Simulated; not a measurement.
# Si64Li: the cost of one run

Program: an electronic-structure code, PAW, plane waves. These are calculated values, not measurements.

## 1. Starting point

65 atoms (64 Si, 1 Li); a = 10.866 Å, b = 10.866 Å, c = 10.866 Å, α = 90.00°, β = 90.00°, γ = 90.00°. All atoms were shaken off their sites by about 0.02 Å along each axis. Defect site 1: (0.375, 0.375, 0.375).

Plan of the steps: (2) PBEsol relaxation at the single k point (¼, ¼, ¼), on 1 × NVIDIA H100 80GB HBM3 with 4 threads of AMD EPYC 7R13; (3) HSE06 single point at the single k point (¼, ¼, ¼), on 1 × NVIDIA H100 80GB HBM3 with 4 threads of AMD EPYC 7R13; (4) PBEsol band at the single k point (¼, ¼, ¼), on 1 × NVIDIA H100 80GB HBM3 with 4 threads of AMD EPYC 7R13; (5) HSE06 single point at the single k point (¼, ¼, ¼), on 1 × NVIDIA H100 80GB HBM3 with 4 threads of AMD EPYC 7R13.

## 2. PBEsol relaxation in the fixed cell

Input file in.yaml:

```yaml
crystal:
  lattice:
    - [10.865579, 0.000000, 0.000000]
    - [0.000000, 10.865579, 0.000000]
    - [0.000000, 0.000000, 10.865579]
  atoms:
    - { symbol: Si, position: [0.999434, 0.997909, 0.999341] }
    - { symbol: Si, position: [0.997777, 0.997539, 0.499239] }
    - { symbol: Si, position: [0.000261, 0.497634, 0.998013] }
    - { symbol: Si, position: [0.000021, 0.498909, 0.498163] }
    - { symbol: Si, position: [0.497576, 0.003433, 0.002737] }
    - { symbol: Si, position: [0.499361, 0.003820, 0.499630] }
    - { symbol: Si, position: [0.495443, 0.501496, 0.002444] }
    - { symbol: Si, position: [0.496156, 0.502093, 0.498394] }
    - { symbol: Si, position: [0.125989, 0.123414, 0.124638] }
    - { symbol: Si, position: [0.127036, 0.122124, 0.627017] }
    - { symbol: Si, position: [0.124697, 0.623471, 0.129771] }
    - { symbol: Si, position: [0.125960, 0.624799, 0.627677] }
    - { symbol: Si, position: [0.624608, 0.127452, 0.124091] }
    - { symbol: Si, position: [0.622972, 0.127587, 0.626299] }
    - { symbol: Si, position: [0.624053, 0.621191, 0.126290] }
    - { symbol: Si, position: [0.626474, 0.623083, 0.626912] }
    - { symbol: Si, position: [0.249662, 0.252055, 0.000972] }
    - { symbol: Si, position: [0.250738, 0.250786, 0.499589] }
    - { symbol: Si, position: [0.245844, 0.748943, 0.000754] }
    - { symbol: Si, position: [0.249131, 0.752772, 0.500328] }
    - { symbol: Si, position: [0.750052, 0.248289, 0.997661] }
    - { symbol: Si, position: [0.749786, 0.250763, 0.499209] }
    - { symbol: Si, position: [0.749483, 0.752339, 0.998092] }
    - { symbol: Si, position: [0.750110, 0.751406, 0.496851] }
    - { symbol: Si, position: [0.375129, 0.370123, 0.126675] }
    - { symbol: Si, position: [0.376665, 0.371079, 0.624231] }
    - { symbol: Si, position: [0.378305, 0.873009, 0.122268] }
    - { symbol: Si, position: [0.370766, 0.871279, 0.626254] }
    - { symbol: Si, position: [0.874955, 0.377174, 0.122129] }
    - { symbol: Si, position: [0.877430, 0.374882, 0.622753] }
    - { symbol: Si, position: [0.873779, 0.876229, 0.121949] }
    - { symbol: Si, position: [0.873876, 0.874671, 0.626618] }
    - { symbol: Si, position: [0.253111, 0.001208, 0.252714] }
    - { symbol: Si, position: [0.251544, 0.999126, 0.748731] }
    - { symbol: Si, position: [0.249782, 0.499492, 0.248777] }
    - { symbol: Si, position: [0.251410, 0.497023, 0.748500] }
    - { symbol: Si, position: [0.751615, 0.002432, 0.251764] }
    - { symbol: Si, position: [0.747165, 0.997000, 0.751028] }
    - { symbol: Si, position: [0.747584, 0.501969, 0.248806] }
    - { symbol: Si, position: [0.746336, 0.501094, 0.753258] }
    - { symbol: Si, position: [0.377403, 0.123648, 0.373353] }
    - { symbol: Si, position: [0.376778, 0.126060, 0.873809] }
    - { symbol: Si, position: [0.377409, 0.625959, 0.372189] }
    - { symbol: Si, position: [0.374275, 0.627732, 0.875189] }
    - { symbol: Si, position: [0.872860, 0.122985, 0.374251] }
    - { symbol: Si, position: [0.872582, 0.127162, 0.875894] }
    - { symbol: Si, position: [0.878022, 0.623187, 0.374446] }
    - { symbol: Si, position: [0.876082, 0.623363, 0.877435] }
    - { symbol: Si, position: [0.000220, 0.250609, 0.250379] }
    - { symbol: Si, position: [0.000735, 0.248796, 0.747027] }
    - { symbol: Si, position: [0.000970, 0.746699, 0.252450] }
    - { symbol: Si, position: [0.998691, 0.750229, 0.748360] }
    - { symbol: Si, position: [0.501881, 0.251235, 0.251549] }
    - { symbol: Si, position: [0.498699, 0.246008, 0.749069] }
    - { symbol: Si, position: [0.498347, 0.748179, 0.250839] }
    - { symbol: Si, position: [0.502732, 0.750101, 0.751131] }
    - { symbol: Si, position: [0.126707, 0.373881, 0.374067] }
    - { symbol: Si, position: [0.123507, 0.378046, 0.874837] }
    - { symbol: Si, position: [0.124442, 0.877617, 0.374639] }
    - { symbol: Si, position: [0.127290, 0.872329, 0.874150] }
    - { symbol: Si, position: [0.623347, 0.374485, 0.376244] }
    - { symbol: Si, position: [0.626297, 0.374385, 0.876236] }
    - { symbol: Si, position: [0.625532, 0.873158, 0.375115] }
    - { symbol: Si, position: [0.624066, 0.875100, 0.876693] }
    - { symbol: Li, position: [0.372796, 0.374254, 0.374263] }
  symmetry: { detect: false }
kpoints:
  mp_grid: { grid: [1, 1, 1], shift: [0.25, 0.25, 0.25] }
hamiltonian:
  xc: pbesol
total_charge: 1
scf:
  occupations: { method: fermi_dirac, width: 0.01 }
relax:
  f_tol: 0.03
  max_steps: 80
  escape_saddle: false
  adjacent_minimum: "off"
output:
  forces: true
  eigenvalues: true
  populations: true
  charged_corrections: { epsilon: 11.7 }
```

Run with:

```console
$ dft run in.yaml --threads 4 --pin off --max-ram 42750MiB --runs-dir r --events-out ev --progress --plain --backend cuda --devices 0, --max-vram 37GiB
```

**Question.** How long does this run take on 1 × NVIDIA H100 80GB HBM3 with 4 threads of AMD EPYC 7R13, shared host, and how much memory does it need?

About 12 s, with a peak of 1.4 GiB on the host.
